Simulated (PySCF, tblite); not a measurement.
**C5H13AsBN: geometry, infrared bands and NMR shifts**

What infrared bands and NMR shifts should C5H13AsBN (`CCC[C@@H]1C[AsH]BN1`) show?

Programs: tblite 0.8.0 and PySCF 2.14.0, with density-fitted response routines of our own. Each step states its level of theory. These are calculated values for one molecule in the gas phase, unless marked as measured. Atoms are numbered from 0 throughout.

### 1 The starting structure

21 atoms, charge 0, multiplicity 1; geometry from: force field or distance geometry start.

Bonds of the start (Å): C0–C1 1.52, C1–C2 1.55, C2–C3 1.54, C3–C4 1.55, C4–As5 1.96, As5–B6 2.01, B6–N7 1.51, N7–C3 1.48, C0–H8 1.11, C0–H9 1.11, C0–H10 1.12, C1–H11 1.10, C1–H12 1.12, C2–H13 1.12, C2–H14 1.11, C3–H15 1.09, C4–H16 1.11, C4–H17 1.12, As5–H18 1.56, B6–H19 1.19, N7–H20 1.05.

### 2 Geometry optimisation with GFN2-xTB

Job settings and geometry (Å):

```
{"job": {"kind": "relax", "xc": "GFN2-xTB", "basis": "xTB"}, "charge": 0, "multiplicity": 1}
C     -3.146800     0.184300    -0.182500
C     -1.710000     0.647900    -0.322200
C     -0.725300    -0.525300    -0.069300
C      0.732900    -0.098700    -0.288700
C      1.649800    -1.344000    -0.220400
As     3.513000    -0.746200    -0.086100
B      2.658600     0.834700     0.814200
N      1.146500     0.871500     0.749000
H     -3.337700    -0.218800     0.837800
H     -3.387200    -0.598700    -0.929900
H     -3.836400     1.047900    -0.354400
H     -1.554000     1.055400    -1.330400
H     -1.525800     1.451200     0.439400
H     -0.976000    -1.343200    -0.785600
H     -0.871800    -0.900100     0.963900
H      0.834000     0.350100    -1.282000
H      1.417300    -1.959200     0.667800
H      1.524600    -1.966900    -1.141600
H      3.459700    -0.046800    -1.477300
H      3.248800     1.490900     1.611000
H      0.876800     1.830700     0.417900
```

Command:

```
OMP_NUM_THREADS=1 python probes_run.py task.json out
```

The driver reads the jobs from task.json and runs them one after another.

What it wrote:

```text
step      E/eV     max force
  0    -648.96815    3.740
  1    -649.29511    2.499
  2    -649.50061    1.868
  3    -649.58601    0.881
  4    -649.68563    0.796
  5    -649.73714    0.842
  6    -649.79579    0.772
  7    -649.82847    0.619
  8    -649.85047    0.483
  9    -649.86976    0.396
 10    -649.88630    0.407
 11    -649.89844    0.381
 12    -649.90663    0.209
 13    -649.91361    0.188
 14    -649.92026    0.284
 15    -649.92659    0.272
 16    -649.93138    0.197
 17    -649.93496    0.181
 18    -649.93790    0.163
 19    -649.93963    0.090
 20    -649.94068    0.098
 21    -649.94175    0.079
 22    -649.94292    0.108
 23    -649.94397    0.092
 24    -649.94472    0.069
 25    -649.94531    0.059
 26    -649.94590    0.078
 27    -649.94647    0.080
 28    -649.94694    0.047
 29    -649.94734    0.046
 30    -649.94775    0.048
 31    -649.94809    0.059
 32    -649.94832    0.041
 33    -649.94849    0.037
 34    -649.94869    0.054
 35    -649.94902    0.063
 36    -649.94942    0.065
 37    -649.94979    0.045
 38    -649.95006    0.037
 39    -649.95028    0.045
 40    -649.95050    0.046
 41    -649.95070    0.032
 42    -649.95087    0.033
 43    -649.95103    0.035
 44    -649.95116    0.039
 45    -649.95127    0.027
 46    -649.95133    0.017
 47    -649.95139    0.018
 48    -649.95147    0.025
 49    -649.95155    0.025
 50    -649.95162    0.018
 51    -649.95167    0.018
 52    -649.95172    0.021
 53    -649.95179    0.026
 54    -649.95189    0.024
 55    -649.95199    0.026
 56    -649.95208    0.020
 57    -649.95217    0.023
 58    -649.95226    0.027
 59    -649.95237    0.035
 60    -649.95248    0.032
 61    -649.95259    0.022
 62    -649.95271    0.024
 63    -649.95283    0.030
 64    -649.95293    0.028
 65    -649.95302    0.022
 66    -649.95311    0.023
 67    -649.95321    0.024
 68    -649.95335    0.043
 69    -649.95353    0.048
 70    -649.95373    0.035
 71    -649.95389    0.024
 72    -649.95399    0.023
 73    -649.95407    0.024
 74    -649.95416    0.024
 75    -649.95425    0.027
 76    -649.95433    0.022
 77    -649.95440    0.019
 78    -649.95447    0.024
 79    -649.95456    0.026
 80    -649.95467    0.026
 81    -649.95478    0.022
 82    -649.95487    0.023
 83    -649.95496    0.021
 84    -649.95505    0.024
 85    -649.95512    0.015
 86    -649.95516    0.011
 87    -649.95519    0.011
 88    -649.95521    0.014
 89    -649.95524    0.012
 90    -649.95526    0.010
 91    -649.95528    0.006
```

Step by step: (not every step is listed)

```
step  energy from step 0 (eV)  largest force (eV/Å)
   0                   0.0000                3.7403
   1                  -0.3270                2.4993
   2                  -0.5325                1.8675
   3                  -0.6179                0.8811
   4                  -0.7175                0.7959
   5                  -0.7690                0.8425
   6                  -0.8276                0.7724
   7                  -0.8603                0.6187
   8                  -0.8823                0.4835
  15                  -0.9584                0.2723
  22                  -0.9748                0.1084
  29                  -0.9792                0.0460
  36                  -0.9813                0.0653
  43                  -0.9829                0.0354
  50                  -0.9835                0.0181
  57                  -0.9840                0.0230
  64                  -0.9848                0.0276
  71                  -0.9857                0.0242
  78                  -0.9863                0.0235
  85                  -0.9870                0.0154
  86                  -0.9870                0.0112
  87                  -0.9870                0.0115
  88                  -0.9871                0.0136
  89                  -0.9871                0.0115
  90                  -0.9871                0.0103
  91                  -0.9871                0.0064
```

Distances of close pairs at the start and the end, largest changes first:

| bond | before (Å) | after (Å) | change (Å) |
| --- | --- | --- | --- |
| B6–N7 | 1.514 | 1.374 | -0.140 |
| N7–H20 | 1.050 | 1.010 | -0.040 |
| As5–H18 | 1.558 | 1.522 | -0.036 |
| C4–As5 | 1.961 | 1.997 | +0.035 |
| C0–H10 | 1.118 | 1.087 | -0.031 |
| C1–H12 | 1.122 | 1.093 | -0.029 |
| C4–H17 | 1.119 | 1.091 | -0.028 |
| C0–H8 | 1.114 | 1.088 | -0.026 |

The next job starts from the end point, and lists it.

### 3 Vibrational analysis with GFN2-xTB

Job settings and geometry (Å):

```
{"job": {"kind": "ir", "xc": "GFN2-xTB", "basis": "xTB"}, "charge": 0, "multiplicity": 1}
C     -3.133831     0.215502    -0.101841
C     -1.699272     0.652704    -0.371905
C     -0.709756    -0.472170    -0.070607
C      0.743212    -0.124457    -0.412132
C      1.641359    -1.360154    -0.369727
As     3.508020    -0.806664     0.073119
B      2.609408     0.819749     0.895737
N      1.290586     0.858377     0.511069
H     -3.254826    -0.074502     0.939700
H     -3.395849    -0.636214    -0.725703
H     -3.828392     1.024159    -0.316378
H     -1.602017     0.948918    -1.419562
H     -1.474325     1.529058     0.241623
H     -0.994834    -1.352762    -0.651678
H     -0.767564    -0.738732     0.988637
H      0.769173     0.304996    -1.428473
H      1.307173    -2.023170     0.435968
H      1.576374    -1.921483    -1.303483
H      3.721338    -0.067541    -1.240189
H      3.046244     1.654383     1.593276
H      0.638859     1.586946     0.763171
```

What it wrote:

```text
mode    cm-1     km/mol
  1      51.9      1.51
  2      63.3      0.12
  3     100.6      0.39
  4     174.1      0.15
  5     230.4      1.40
  6     234.4      0.24
  7     255.4      2.71
  8     329.0      0.26
  9     397.3      2.23
 10     466.6      2.56
 11     514.7      8.37
 12     550.4      3.31
 13     599.4     51.83
 14     639.0      3.43
 15     679.8     57.75
 16     686.9     20.54
 17     771.7     55.59
 18     778.7     26.13
 19     822.9     26.71
 20     861.1     15.79
 21     925.4      9.21
 22     946.5      7.95
 23     984.2     27.63
 24    1044.5      9.27
 25    1078.3      4.66
 26    1090.9      9.13
 27    1112.5     10.56
 28    1135.3     29.23
 29    1167.9     13.88
 30    1203.9      5.03
 31    1237.9      5.50
 32    1248.3     32.32
 33    1280.4      3.44
 34    1289.4      6.05
 35    1310.3     18.62
 36    1328.2      2.95
 37    1370.6      1.41
 38    1417.9      1.04
 39    1437.0     85.14
 40    1460.9      7.74
 41    1485.5      0.03
 42    1495.8      0.37
 43    1504.0      3.20
 44    1506.5      1.59
 45    1779.1    866.01
 46    2610.2    223.49
 47    2821.0     70.73
 48    2914.6     58.18
 49    2951.6      6.13
 50    2960.6     11.69
 51    2963.2     90.03
 52    2972.0     31.52
 53    2976.5     70.65
 54    3031.5     53.28
 55    3034.4     49.36
 56    3040.2     33.37
 57    3426.4      8.13
```

Which atoms move in the most intense modes:

```csv
cm⁻¹,km/mol,atoms
680,57.8,"H20 41 %, H18 39 %"
1437,85.1,"N7 45 %, B6 30 %"
1779,866.0,H18 99 %
2610,223.5,H19 92 %
2821,70.7,H15 93 %
2915,58.2,H16 90 %
2963,90.0,"H14 52 %, H12 28 %"
2976,70.7,"H13 46 %, H11 19 %, H12 15 %, H14 13 %"
```

### 4 NMR shieldings: PBE0/pcSseg-1

Same as in step 3 but for these lines:

```diff
@@ -1,2 +1,2 @@
-{"job": {"kind": "ir", "xc": "GFN2-xTB", "basis": "xTB"}, "charge": 0, "multiplicity": 1}
+{"job": {"kind": "nmr", "xc": "PBE0", "basis": "pcSseg-1"}, "charge": 0, "multiplicity": 1}
 C     -3.133831     0.215502    -0.101841
```

With the program's defaults for keys left out, this is: GIAO PBE0/pcSseg-1 NMR shielding, non-relativistic, gas phase.

What it wrote:

```text
coarse grid: 75672 points
cycle   1  E = -2512.9305595458  dE = -1.121e-02  |g| = 7.867e-01  |ddm| = 4.082e+00
cycle   2  E = -2512.9237277675  dE =  6.832e-03  |g| = 6.643e-01  |ddm| = 8.676e-01
cycle   3  E = -2512.9898933496  dE = -6.617e-02  |g| = 1.491e-01  |ddm| = 5.828e-01
cycle   4  E = -2512.9947575311  dE = -4.864e-03  |g| = 5.347e-02  |ddm| = 1.865e-01
cycle   5  E = -2512.9954204905  dE = -6.630e-04  |g| = 1.086e-02  |ddm| = 4.869e-02
cycle   6  E = -2512.9954499322  dE = -2.944e-05  |g| = 1.846e-03  |ddm| = 1.191e-02
cycle   7  E = -2512.9954505816  dE = -6.494e-07  |g| = 9.622e-04  |ddm| = 2.408e-03
final grid: 161152 points
cycle   8  E = -2512.9954590126  dE =  7.685e-08  |g| = 1.343e-03  |ddm| = 3.785e-03
cycle   9  E = -2512.9954585072  dE =  5.054e-07  |g| = 1.995e-03  |ddm| = 2.901e-03
cycle  10  E = -2512.9954594474  dE = -9.402e-07  |g| = 1.015e-04  |ddm| = 1.689e-03
cycle  11  E = -2512.9954594498  dE = -2.424e-09  |g| = 1.833e-05  |ddm| = 9.157e-05
cycle  12  E = -2512.9954594499  dE = -7.685e-11  |g| = 7.531e-06  |ddm| = 2.578e-05
converged SCF energy = -2512.9954594499

GIAO shielding tensors (ppm)
atom      isotropic    diamagn.    paramagn.     s11        s22        s33       span
  0 C      169.678     244.564     -74.886    157.988    163.114    187.932     29.944
  1 C      159.271     248.148     -88.876    146.315    160.702    170.798     24.483
  2 C      140.194     250.582    -110.388    116.593    133.898    170.090     53.498
  3 C      117.134     246.411    -129.277     88.197    123.642    139.564     51.367
  4 C      155.711     248.297     -92.585    127.728    156.612    182.795     55.068
  5 As    1678.319    2878.262   -1199.943   1500.520   1660.146   1874.291    373.771
  6 B       53.971     194.822    -140.851     15.705     37.692    108.515     92.810
  7 N       96.655     321.961    -225.306    -15.899    132.334    173.530    189.430
  8 H       30.702      28.825       1.878     26.348     29.130     36.629     10.281
  9 H       30.706      28.578       2.128     26.319     29.058     36.742     10.423
 10 H       30.335      26.845       3.490     25.524     27.413     38.067     12.543
 11 H       30.266      32.136      -1.870     25.204     30.504     35.091      9.888
 12 H       30.227      32.777      -2.550     24.545     31.709     34.427      9.882
 13 H       30.142      34.201      -4.059     24.309     32.207     33.911      9.602
 14 H       30.500      33.926      -3.426     26.588     31.986     32.926      6.338
 15 H       28.096      33.340      -5.244     25.212     27.064     32.011      6.799
 16 H       30.650      31.089      -0.438     23.607     31.186     37.158     13.552
 17 H       29.666      30.672      -1.006     24.039     28.887     36.072     12.033
 18 H       28.942      29.916      -0.973     22.108     24.900     39.819     17.711
 19 H       25.939      29.693      -3.754     24.997     25.245     27.575      2.578
 20 H       25.925      33.981      -8.056     18.841     26.934     32.000     13.160
```

Wall time 39 s (1 thread of Arm Neoverse V2, shared host); peak memory 1.1 GiB.

Shifts follow as δ = σ(reference) − σ, with reference shieldings (ppm) from runs at the same level and on the same kind of geometry: 1H TMS 31.72, 13C TMS 186.9, 15N NH3 267.7, 11B BF3·OEt2 100.1, 75As AsH3 1989. The references are single molecules in the gas phase, so shifts against H2O, NH3, PH3, H3PO4 or CFCl3 are not on the usual liquid scales and can be off by tens of ppm. Shifts against hydride references such as AlH4− lie on their own scale. Atoms listed in one row are averaged.

```
      atoms                                                  environment  σ (ppm)  δ (ppm)
         C3                                           sp3 CH bonded to N    117.1     69.8
         C2                                                      sp3 CH2    140.2     46.7
         C4                                         sp3 CH2 bonded to As    155.7     31.2
         C1                                                      sp3 CH2    159.3     27.7
         C0                                                methyl carbon    169.7     17.2
        H20  hydrogen on a nitrogen bonded to C, B, in a 5-membered ring    25.92     5.79
        H19    hydrogen on a boron bonded to As, N, in a 5-membered ring    25.94     5.78
        H15                            hydrogen on an sp3 CH bonded to N    28.10     3.62
        H18  hydrogen on an arsenic bonded to C, B, in a 5-membered ring    28.94     2.77
        H17                          hydrogen on an sp3 CH2 bonded to As    29.67     2.05
        H13                                       hydrogen on an sp3 CH2    30.14     1.57
        H12                                       hydrogen on an sp3 CH2    30.23     1.49
        H11                                       hydrogen on an sp3 CH2    30.27     1.45
        H14                                       hydrogen on an sp3 CH2    30.50     1.22
H8, H9, H10                                  hydrogen on a methyl carbon    30.58     1.14
        H16                          hydrogen on an sp3 CH2 bonded to As    30.65     1.07
        As5              arsenic bonded to C, B, H, in a 5-membered ring     1678      310
         B6               boron bonded to As, N, H, in a 5-membered ring     54.0     46.1
         N7             nitrogen bonded to C, B, H, in a 5-membered ring     96.7    171.1
```

Charges from the same density, by scheme (e):

```
atoms  Mulliken    IAO  Hirshfeld  ESP fit
   C0     -0.25  -0.42      -0.12    -0.43
   C1     -0.29  -0.25      -0.07     0.38
   C2     -0.20  -0.26      -0.07    -0.21
   C3     -0.06   0.00       0.02     0.30
   C4     -0.31  -0.43      -0.12     0.08
  As5     -0.18   0.20       0.06    -0.35
   B6      0.27  -0.08       0.06     0.52
   N7     -0.46  -0.35      -0.16    -0.83
```

Mayer bond orders: C0–C1 1.07, C1–C2 1.03, C2–C3 1.01, C3–C4 1.00, C4–As5 1.03, As5–B6 0.93, B6–N7 1.38, N7–C3 0.92.

Ring of atoms C3, C4, As5, B6, N7: NICS(0) -4.4, NICS(1) -3.8, NICS(1)zz -1.8 ppm (means of both faces).

### 5 Summary of results

| quantity | value |
| --- | --- |
| strongest single infrared mode (GFN2-xTB) | 1779 cm⁻¹, 866 km/mol |
| zero-point energy (GFN2-xTB) | 109.7 kcal/mol |
| 13C shifts against TMS (PBE0/pcSseg-1) | 69.8, 46.7, 31.2, 27.7, 17.2 ppm |
| 1H shifts against TMS (PBE0/pcSseg-1, means over atoms taken as alike) | 5.79, 5.78, 3.62, 2.77, 2.05, 1.57, 1.49, 1.45, 1.22, 1.14, 1.07 ppm |
| 75As shifts against AsH3 (PBE0/pcSseg-1) | 310 ppm |
| 11B shifts against BF3·OEt2 (PBE0/pcSseg-1) | 46.1 ppm |
| 15N shifts against NH3 (PBE0/pcSseg-1) | 171.1 ppm |

What this shows: Relaxing lowered the energy by 0.987 eV in 91 steps; the close pair that moved most is B6–N7, from 1.514 to 1.374 Å. No mode is imaginary among the 57: a minimum at this level. The strongest single mode, at 1779 cm⁻¹, moves mainly H18. GFN2-xTB is a fitted tight-binding method: band positions and strengths are rough. Its intensities can rank the bands wrongly. The most deshielded carbon is C3 (sp3 CH bonded to N), at 69.8 ppm: pulled downfield by the heteroatom. At PBE0/pcSseg-1: Shielding is most anisotropic at As5 (span 374 ppm, paramagnetic term -1200 ppm). Spin-orbit coupling is left out, which matters for shieldings and couplings at and beside the heavy atoms.
